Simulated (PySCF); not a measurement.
# AuCl4−: ligand-field states

Aim: compute the ligand-field states of AuCl4−.

Computed with PySCF 2.14.0 and routines of our own; the level stands in each step. Atoms count from 0.

## 1. The system as given

5 atoms, charge -1, states of the metal's open shell are computed; geometry from: model start, shaken.

## 2. Geometry optimisation at PBE0-D3(BJ)/def2-TZVP

The job: settings as JSON, then the geometry in Å.

```
{"job": {"xc": "PBE0", "basis": "def2-TZVP", "d3": "d3bj", "grid": 1, "maxiter": 45, "kind": "geom"}, "charge": -1, "metal": "Au", "open_shell": "d8"}
Au     0.000020     0.004480    -0.004110
Cl     2.426640    -0.006820    -0.014870
Cl    -2.439100     0.020100    -0.007380
Cl    -0.009310     2.447350     0.005350
Cl     0.001580    -2.453960    -0.000440
```

On the command line:

```sh
$ OMP_NUM_THREADS=1 python lf_run.py task.json out
```

The driver reads the jobs from task.json and runs them one after another.

Log:

```text
step   0  E = -1976.17958077  max force = 0.031447
step   1  E = -1976.19672024  max force = 0.010394
step   2  E = -1976.19699147  max force = 0.006768
step   3  E = -1976.19768878  max force = 0.005590
step   4  E = -1976.19776191  max force = 0.004321
step   5  E = -1976.19795039  max force = 0.000199
step   6  E = -1976.19795133  max force = 0.000029
optimisation converged
```

It took 2.3 min on 1 thread of Intel Xeon Platinum 8488C, shared host; peak memory 0.63 GiB.

Relaxation path:

```csv
step,energy from step 0 (eV),largest force component (eV/Å)
0,0.0000,1.6171
1,-0.4664,0.5345
2,-0.4738,0.3480
3,-0.4927,0.2874
4,-0.4947,0.2222
5,-0.4999,0.0102
6,-0.4999,0.0015
```

Distances of close pairs at the start and the end, largest changes first:

```
   bond  before (Å)  after (Å)  change (Å)
Au0–Cl4       2.458      2.298      -0.160
Au0–Cl3       2.443      2.299      -0.144
Au0–Cl2       2.439      2.298      -0.141
Au0–Cl1       2.427      2.299      -0.128
```

The next job starts from the end point, and lists it.

```
                         at the end point                value
  point group (found at 0.08 Å tolerance)                  D4h
rotational constants (GHz, main isotopes)  1.368, 1.368, 0.684
```

## 3. Ligand-field states: state-averaged CASSCF in dichloromethane

The job: settings as JSON, then the geometry in Å.

```
{"job": {"kind": "lf", "basis": {"metal": "x2c-TZVPall", "ligand": "x2c-SVPall"}, "nevpt": true, "solvent": "dichloromethane"}, "charge": -1, "metal": "Au", "open_shell": "d8"}
Au     0.000000     0.000000     0.000000
Cl     2.298491    -0.000000     0.000000
Cl    -2.298491     0.000000    -0.000000
Cl    -0.000000     2.298491    -0.000000
Cl     0.000000    -2.298491     0.000000
```

With the program's defaults for keys left out, this is: state-averaged CASSCF of the metal d shell, SC-NEVPT2 on the averaged canonical orbitals, state-interaction spin-orbit coupling.

Log:

```text
basis functions 153, electrons 148, active (8e, 5o)
stage 1: DIIS on the effective Fock matrix, level shift 0.30
cycle   1  E = -20853.4566014135  dE = -2.085e+04  max|g| = 1.531e+00
cycle   2  E = -20854.3312715885  dE = -8.747e-01  max|g| = 7.969e-01
cycle   3  E = -20854.8544847631  dE = -5.232e-01  max|g| = 4.056e-01
cycle   4  E = -20854.8082159394  dE =  4.627e-02  max|g| = 1.457e-01
cycle   5  E = -20854.8351698964  dE = -2.695e-02  max|g| = 1.927e-01
cycle   6  E = -20854.8776194531  dE = -4.245e-02  max|g| = 2.115e-01
cycle   7  E = -20854.8716945124  dE =  5.925e-03  max|g| = 2.082e-01
cycle   8  E = -20854.8604699942  dE =  1.122e-02  max|g| = 2.143e-01
cycle   9  E = -20854.9123244381  dE = -5.185e-02  max|g| = 1.322e-01
cycle  10  E = -20854.9402107137  dE = -2.789e-02  max|g| = 7.451e-02
cycle  11  E = -20854.9541190780  dE = -1.391e-02  max|g| = 3.025e-02
cycle  12  E = -20854.9600028848  dE = -5.884e-03  max|g| = 1.952e-02
cycle  13  E = -20854.9630734192  dE = -3.071e-03  max|g| = 1.413e-02
cycle  14  E = -20854.9645719533  dE = -1.499e-03  max|g| = 9.527e-03
cycle  15  E = -20854.9652439828  dE = -6.720e-04  max|g| = 7.482e-03
cycle  16  E = -20854.9654991043  dE = -2.551e-04  max|g| = 1.147e-02
stage 2: quasi-Newton rotations from the point of smallest gradient
cycle  18  E = -20854.9654603622  dE = -2.164e-04  max|g| = 1.644e-02
cycle  19  E = -20854.9657899279  dE = -3.296e-04  max|g| = 5.282e-03
cycle  20  E = -20854.9659052792  dE = -1.154e-04  max|g| = 1.747e-03
cycle  21  E = -20854.9659173196  dE = -1.204e-05  max|g| = 9.551e-04
cycle  22  E = -20854.9659189935  dE = -1.674e-06  max|g| = 1.917e-04
cycle  23  E = -20854.9659191941  dE = -2.006e-07  max|g| = 5.484e-05
cycle  24  E = -20854.9659192158  dE = -2.173e-08  max|g| = 3.000e-05
cycle  25  E = -20854.9659192168  dE = -1.022e-09  max|g| = 4.085e-06
converged average energy = -20854.9659192168

 mult deg   label        CASSCF/cm-1   NEVPT2/cm-1
   1   1   1A1g                0.0           0.0
   3   2   3Eg             24776.0       23822.0
   3   1   3A2g            25450.9       27573.8
   1   2   1Eg             30158.4       28043.1
   1   1   1A2g            28980.3       30576.3
   3   1   3B1g            25426.3       37147.9
   1   1   1B1g            31990.6       41411.1
   3   1   3A2g            55041.2       53339.4
   3   2   3Eg             54541.1       55189.5
   1   1   1B2g            58799.1       57616.1
   1   1   1B1g            66947.8       58754.2
   1   2   1Eg             61031.6       59662.5
   1   1   1A1g            61396.7       61711.8
   1   1   1A1g            71899.1       65446.8
   3   1   3B2g            58762.7       69077.7
   3   2   3Eg             64469.7       70803.7
   1   1   1B2g            65985.4       72835.7
   1   2   1Eg             69832.8       74925.5
   1   1   1A1g            90833.3       98902.2

spin-orbit levels / cm-1
      0.00  x1  1A1g 0.96
  21631.74  x1  3Eg 0.83 3A2g 0.16
  21915.65  x1  3Eg 0.91 1A2g 0.08
  22658.99  x2  3Eg 0.74 3A2g 0.15 1Eg 0.08
  24610.19  x1  3Eg 0.88 3B1g 0.11
  25208.17  x1  3Eg 0.92 1B1g 0.06
  26915.91  x2  1Eg 0.55 3A2g 0.17 3Eg 0.15
  29872.23  x1  3A2g 0.80 3Eg 0.14 1A1g 0.04
  30334.15  x2  3A2g 0.67 1Eg 0.26 3Eg 0.05
  32419.77  x1  1A2g 0.91 3Eg 0.08
  39444.08  x1  3B1g 0.88 3Eg 0.11
  39681.16  x2  3B1g 0.84 1Eg 0.09 3Eg 0.05
  43013.36  x1  1B1g 0.91 3Eg 0.06
  49966.48  x1  3A2g 0.49 3Eg 0.43 1A1g 0.06
  51818.29  x2  3A2g 0.67 3Eg 0.25
  53705.64  x1  3Eg 0.58 1B1g 0.32 3B2g 0.07
  54463.28  x1  1B2g 0.52 3Eg 0.40 3Eg 0.07
  55449.82  x1  3Eg 0.98
  57039.46  x2  3Eg 0.63 3A2g 0.17 1Eg 0.17
  57160.84  x1  3A2g 0.43 3Eg 0.40 1A1g 0.14
  59642.80  x1  3Eg 0.56 1B2g 0.32 3Eg 0.10
  61021.48  x2  1Eg 0.71 3B2g 0.12 3A2g 0.12
  61379.74  x1  1B1g 0.59 3Eg 0.29 3Eg 0.06
  63622.28  x1  1A1g 0.61 1A1g 0.20 3Eg 0.13
  67028.17  x1  1A1g 0.55 1A1g 0.22 3Eg 0.12
  70293.75  x1  3Eg 0.54 3B2g 0.37 3Eg 0.05
  70667.25  x2  3B2g 0.40 3Eg 0.38 1Eg 0.11
  71670.52  x1  3Eg 0.59 1B2g 0.30 1B2g 0.12
  73437.04  x2  3Eg 0.58 3B2g 0.34
  73545.24  x1  3Eg 1.00
```

It took 30 s on 1 thread of Intel Xeon Platinum 8488C, shared host; peak memory 0.55 GiB.

Warnings kept with the result: an active orbital is not mainly the metal shell.

An active orbital is only 52 % metal, under the run's own bar for a metal shell, so levels, ζ, ground spin and magnetism of this run may not be those of the metal's shell and are not read here.

## 4. Ligand-field states: state-averaged CASSCF (basis x2c-TZVPall) in dichloromethane

The job: settings as JSON, then the geometry in Å.

```
{"job": {"kind": "lf", "basis": "x2c-TZVPall", "nevpt": true, "solvent": "dichloromethane"}, "charge": -1, "metal": "Au", "open_shell": "d8"}
Au     0.000000     0.000000     0.000000
Cl     2.298491    -0.000000     0.000000
Cl    -2.298491     0.000000    -0.000000
Cl    -0.000000     2.298491    -0.000000
Cl     0.000000    -2.298491     0.000000
```

Method: state-averaged CASSCF of the metal d shell, SC-NEVPT2 on the averaged canonical orbitals, state-interaction spin-orbit coupling.

Log:

```text
basis functions 229, electrons 148, active (8e, 5o)
stage 1: DIIS on the effective Fock matrix, level shift 0.30
cycle   1  E = -20854.1290379016  dE = -2.085e+04  max|g| = 1.352e+00
cycle   2  E = -20855.0113517962  dE = -8.823e-01  max|g| = 7.839e-01
cycle   3  E = -20855.5387554328  dE = -5.274e-01  max|g| = 4.097e-01
cycle   4  E = -20855.5000898588  dE =  3.867e-02  max|g| = 9.935e-02
cycle   5  E = -20855.5344152527  dE = -3.433e-02  max|g| = 1.452e-01
cycle   6  E = -20855.5767335362  dE = -4.232e-02  max|g| = 1.618e-01
cycle   7  E = -20855.5646030213  dE =  1.213e-02  max|g| = 1.651e-01
cycle   8  E = -20855.5283509897  dE =  3.625e-02  max|g| = 1.706e-01
cycle   9  E = -20855.5063360558  dE =  2.201e-02  max|g| = 2.295e-01
cycle  10  E = -20855.5802645364  dE = -7.393e-02  max|g| = 1.709e-01
cycle  11  E = -20855.6241931754  dE = -4.393e-02  max|g| = 1.120e-01
...
cycle  38  E = -20855.6575511061  dE =  4.769e-06  max|g| = 7.200e-04
cycle  39  E = -20855.6575122595  dE =  3.885e-05  max|g| = 2.042e-03
stage 2: quasi-Newton rotations from the point of smallest gradient
cycle  41  E = -20855.6575563943  dE = -5.901e-09  max|g| = 4.176e-04
cycle  42  E = -20855.6575565549  dE = -1.606e-07  max|g| = 4.046e-05
cycle  43  E = -20855.6575565698  dE = -1.498e-08  max|g| = 3.672e-05
cycle  44  E = -20855.6575565899  dE = -2.007e-08  max|g| = 2.603e-05
cycle  45  E = -20855.6575565969  dE = -6.999e-09  max|g| = 1.996e-05
cycle  46  E = -20855.6575566057  dE = -8.782e-09  max|g| = 1.244e-05
cycle  47  E = -20855.6575566093  dE = -3.569e-09  max|g| = 1.114e-05
cycle  48  E = -20855.6575566111  dE = -1.834e-09  max|g| = 5.868e-06
converged average energy = -20855.6575566111

 mult deg   label        CASSCF/cm-1   NEVPT2/cm-1
   1   1   1A1g                0.0           0.0
   3   2   3Eg             24635.6       23512.2
   3   1   3A2g            25233.2       27257.5
   1   2   1Eg             30097.8       27654.0
   1   1   1A2g            28791.7       30210.6
   3   1   3B1g            25069.1       36471.4
   1   1   1B1g            31600.6       40605.9
   3   1   3A2g            54908.5       52585.4
   3   2   3Eg             54185.0       54360.6
   1   1   1B2g            58752.7       57083.1
   1   1   1B1g            66589.9       57880.6
   1   2   1Eg             60872.0       58907.7
   1   1   1A1g            61215.3       60864.7
   1   1   1A1g            71686.4       64819.9
   3   1   3B2g            58276.0       67698.1
   3   2   3Eg             64214.9       69474.8
   1   1   1B2g            65698.2       71402.1
   1   2   1Eg             69674.3       73719.1
   1   1   1A1g            90077.1       96761.4

spin-orbit levels / cm-1
      0.00  x1  1A1g 0.96
  21269.00  x1  3Eg 0.83 3A2g 0.16
  21551.65  x1  3Eg 0.90 1A2g 0.08
  22301.23  x2  3Eg 0.73 3A2g 0.15 1Eg 0.08
  24281.55  x1  3Eg 0.87 3B1g 0.11
  24899.48  x1  3Eg 0.92 1B1g 0.07
  26515.89  x2  1Eg 0.56 3A2g 0.16 3Eg 0.15
  29617.56  x1  3A2g 0.79 3Eg 0.14 1A1g 0.04
  30056.15  x2  3A2g 0.68 1Eg 0.25 3Eg 0.05
  32115.12  x1  1A2g 0.91 3Eg 0.09
  38856.79  x1  3B1g 0.87 3Eg 0.11
  39103.63  x2  3B1g 0.83 1Eg 0.09 3Eg 0.06
  42273.85  x1  1B1g 0.91 3Eg 0.07
  49105.28  x1  3A2g 0.48 3Eg 0.44 1A1g 0.06
  50979.70  x2  3A2g 0.66 3Eg 0.26
  52757.69  x1  3Eg 0.58 1B1g 0.32 3B2g 0.07
  53678.09  x1  1B2g 0.50 3Eg 0.41 3Eg 0.07
  54650.83  x1  3Eg 0.98
  56275.26  x2  3Eg 0.62 3A2g 0.17 1Eg 0.17
  56415.50  x1  3A2g 0.44 3Eg 0.39 1A1g 0.14
  58927.28  x1  3Eg 0.55 1B2g 0.31 3Eg 0.12
  60237.49  x2  1Eg 0.69 3B2g 0.14 3A2g 0.12
  60557.95  x1  1B1g 0.58 3Eg 0.29 3Eg 0.06
  62799.49  x1  1A1g 0.60 1A1g 0.19 3Eg 0.14
  66414.04  x1  1A1g 0.54 1A1g 0.21 3Eg 0.12
  69023.93  x1  3Eg 0.54 3B2g 0.36 3Eg 0.05
  69428.09  x2  3Eg 0.39 3B2g 0.38 1Eg 0.11
  70581.16  x1  3Eg 0.55 1B2g 0.32 1B2g 0.12
  72196.95  x2  3Eg 0.56 3B2g 0.34
  72278.67  x1  3Eg 1.00
```

Wall time 85 s (1 thread of Intel Xeon Platinum 8488C, shared host); peak memory 0.84 GiB.

Warnings kept with the result: an active orbital is not mainly the metal shell.

An active orbital is only 51 % metal, under the run's own bar for a metal shell, so levels, ζ, ground spin and magnetism of this run may not be those of the metal's shell and are not read here.

## 5. Ligand-field states: state-averaged CASSCF (avg hs) in dichloromethane

The job: settings as JSON, then the geometry in Å.

```
{"job": {"kind": "lf", "basis": {"metal": "x2c-TZVPall", "ligand": "x2c-SVPall"}, "nevpt": true, "solvent": "dichloromethane", "avg": "hs"}, "charge": -1, "metal": "Au", "open_shell": "d8"}
Au     0.000000     0.000000     0.000000
Cl     2.298491    -0.000000     0.000000
Cl    -2.298491     0.000000    -0.000000
Cl    -0.000000     2.298491    -0.000000
Cl     0.000000    -2.298491     0.000000
```

Method: state-averaged CASSCF of the metal d shell, SC-NEVPT2 on the averaged canonical orbitals, state-interaction spin-orbit coupling.

Log:

```text
basis functions 153, electrons 148, active (8e, 5o)
stage 1: DIIS on the effective Fock matrix, level shift 0.30
cycle   1  E = -20853.4693720767  dE = -2.085e+04  max|g| = 1.531e+00
cycle   2  E = -20854.3507105675  dE = -8.813e-01  max|g| = 7.966e-01
cycle   3  E = -20854.8769327942  dE = -5.262e-01  max|g| = 4.035e-01
cycle   4  E = -20854.8214344271  dE =  5.550e-02  max|g| = 1.412e-01
cycle   5  E = -20854.8551208724  dE = -3.369e-02  max|g| = 1.755e-01
cycle   6  E = -20854.8987531752  dE = -4.363e-02  max|g| = 1.919e-01
cycle   7  E = -20854.8883061801  dE =  1.045e-02  max|g| = 2.004e-01
cycle   8  E = -20854.8632702374  dE =  2.504e-02  max|g| = 2.320e-01
cycle   9  E = -20854.8396931701  dE =  2.358e-02  max|g| = 2.582e-01
cycle  10  E = -20854.8993111453  dE = -5.962e-02  max|g| = 2.081e-01
cycle  11  E = -20854.9409775488  dE = -4.167e-02  max|g| = 1.554e-01
cycle  12  E = -20854.9642339119  dE = -2.326e-02  max|g| = 8.832e-02
cycle  13  E = -20854.9749382210  dE = -1.070e-02  max|g| = 3.863e-02
cycle  14  E = -20854.9772211007  dE = -2.283e-03  max|g| = 1.428e-02
cycle  15  E = -20854.9776947700  dE = -4.737e-04  max|g| = 6.092e-03
cycle  16  E = -20854.9779964068  dE = -3.016e-04  max|g| = 3.916e-03
cycle  17  E = -20854.9781152846  dE = -1.189e-04  max|g| = 3.966e-03
cycle  18  E = -20854.9781936157  dE = -7.833e-05  max|g| = 2.855e-03
cycle  19  E = -20854.9782550390  dE = -6.142e-05  max|g| = 2.269e-03
cycle  20  E = -20854.9782813798  dE = -2.634e-05  max|g| = 3.354e-03
cycle  21  E = -20854.9783020641  dE = -2.068e-05  max|g| = 3.200e-03
cycle  22  E = -20854.9783111690  dE = -9.105e-06  max|g| = 3.405e-03
cycle  23  E = -20854.9783213322  dE = -1.016e-05  max|g| = 2.982e-03
cycle  24  E = -20854.9783268892  dE = -5.557e-06  max|g| = 2.721e-03
cycle  25  E = -20854.9783318507  dE = -4.961e-06  max|g| = 2.274e-03
cycle  26  E = -20854.9783355244  dE = -3.674e-06  max|g| = 1.810e-03
stage 2: quasi-Newton rotations from the point of smallest gradient
cycle  28  E = -20854.9783359412  dE = -4.169e-07  max|g| = 2.558e-03
cycle  29  E = -20854.9783419337  dE = -5.992e-06  max|g| = 2.821e-04
cycle  30  E = -20854.9783423831  dE = -4.494e-07  max|g| = 1.354e-04
cycle  31  E = -20854.9783427532  dE = -3.701e-07  max|g| = 8.979e-05
cycle  32  E = -20854.9783427990  dE = -4.578e-08  max|g| = 5.116e-05
cycle  33  E = -20854.9783428148  dE = -1.581e-08  max|g| = 1.213e-05
cycle  34  E = -20854.9783428156  dE = -7.822e-10  max|g| = 4.830e-06
converged average energy = -20854.9783428156

 mult deg   label        CASSCF/cm-1   NEVPT2/cm-1
   1   1   1A1g                0.0           0.0
   3   2   3Eg             24404.9       24219.8
   3   1   3A2g            25083.2       28562.6
   1   2   1Eg             29979.3       28590.4
   1   1   1A2g            28753.7       31645.5
   3   1   3B1g            24848.0       37501.6
   1   1   1B1g            31426.2       41884.4
   3   1   3A2g            54856.6       54397.8
   3   2   3Eg             53966.8       56699.5
   1   1   1B2g            58895.3       59048.3
   1   1   1B1g            66386.2       60175.9
   1   2   1Eg             60959.9       61488.4
   1   1   1A1g            61509.3       63526.6
   1   1   1A1g            71827.9       67529.8
   3   1   3B2g            58365.8       70252.5
   3   2   3Eg             64301.0       71876.7
   1   1   1B2g            66235.7       74252.1
   1   2   1Eg             69917.7       76253.9
   1   1   1A1g            90987.3      100003.4

spin-orbit levels / cm-1
      0.00  x1  1A1g 0.96
  21992.19  x1  3Eg 0.84 3A2g 0.14
  22250.73  x1  3Eg 0.91 1A2g 0.08
  23064.55  x2  3Eg 0.76 3A2g 0.14 1Eg 0.08
  25001.13  x1  3Eg 0.87 3B1g 0.12
  25636.42  x1  3Eg 0.92 1B1g 0.07
  27441.93  x2  1Eg 0.59 3A2g 0.15 3Eg 0.12
  30874.81  x1  3A2g 0.81 3Eg 0.13 1A1g 0.04
  31277.93  x2  3A2g 0.71 1Eg 0.22 3Eg 0.05
  33526.04  x1  1A2g 0.92 3Eg 0.08
  39938.32  x1  3B1g 0.87 3Eg 0.11
  40198.85  x2  3B1g 0.83 1Eg 0.09 3Eg 0.06
  43583.73  x1  1B1g 0.91 3Eg 0.07
  51079.65  x1  3A2g 0.52 3Eg 0.41 1A1g 0.06
  52871.02  x2  3A2g 0.68 3Eg 0.23
  54950.05  x1  3Eg 0.57 1B1g 0.32 3B2g 0.07
  55776.07  x1  1B2g 0.53 3Eg 0.37 3Eg 0.08
  56985.18  x1  3Eg 0.98
  58569.00  x2  3Eg 0.65 3A2g 0.16 1Eg 0.15
  58609.20  x1  3Eg 0.42 3A2g 0.41 1A1g 0.13
  61096.25  x1  3Eg 0.58 1B2g 0.28 3Eg 0.11
  62701.38  x2  1Eg 0.71 3B2g 0.14 3A2g 0.10
  62922.00  x1  1B1g 0.58 3Eg 0.29 3Eg 0.06
  65287.47  x1  1A1g 0.60 1A1g 0.18 3Eg 0.15
  69146.77  x1  1A1g 0.53 1A1g 0.22 3Eg 0.12
  71530.30  x1  3Eg 0.57 3B2g 0.34 1B1g 0.05
  71960.12  x2  3Eg 0.43 3B2g 0.34 1Eg 0.11
  73055.21  x1  3Eg 0.58 1B2g 0.29 1B2g 0.13
  74707.83  x2  3Eg 0.53 3B2g 0.37 3Eg 0.03
  74716.04  x1  3Eg 1.00
```

It took 33 s on 1 thread of Intel Xeon Platinum 8488C, shared host; peak memory 0.56 GiB.

Warnings kept with the result: an active orbital is not mainly the metal shell.

An active orbital is only 53 % metal, under the run's own bar for a metal shell, so levels, ζ, ground spin and magnetism of this run may not be those of the metal's shell and are not read here.

## 6. Summary of results

| quantity | value |
| --- | --- |
| point group | D4h |
| rotational constants (main isotopes) | 1.37, 1.37, 0.68 GHz |

What this shows: Relaxing lowered the energy by 0.500 eV in 6 steps; the close pair that moved most is Au0–Cl4, from 2.458 to 2.298 Å. Steps 3, 4, 5 are set aside: its active space failed the test for the metal's shell.
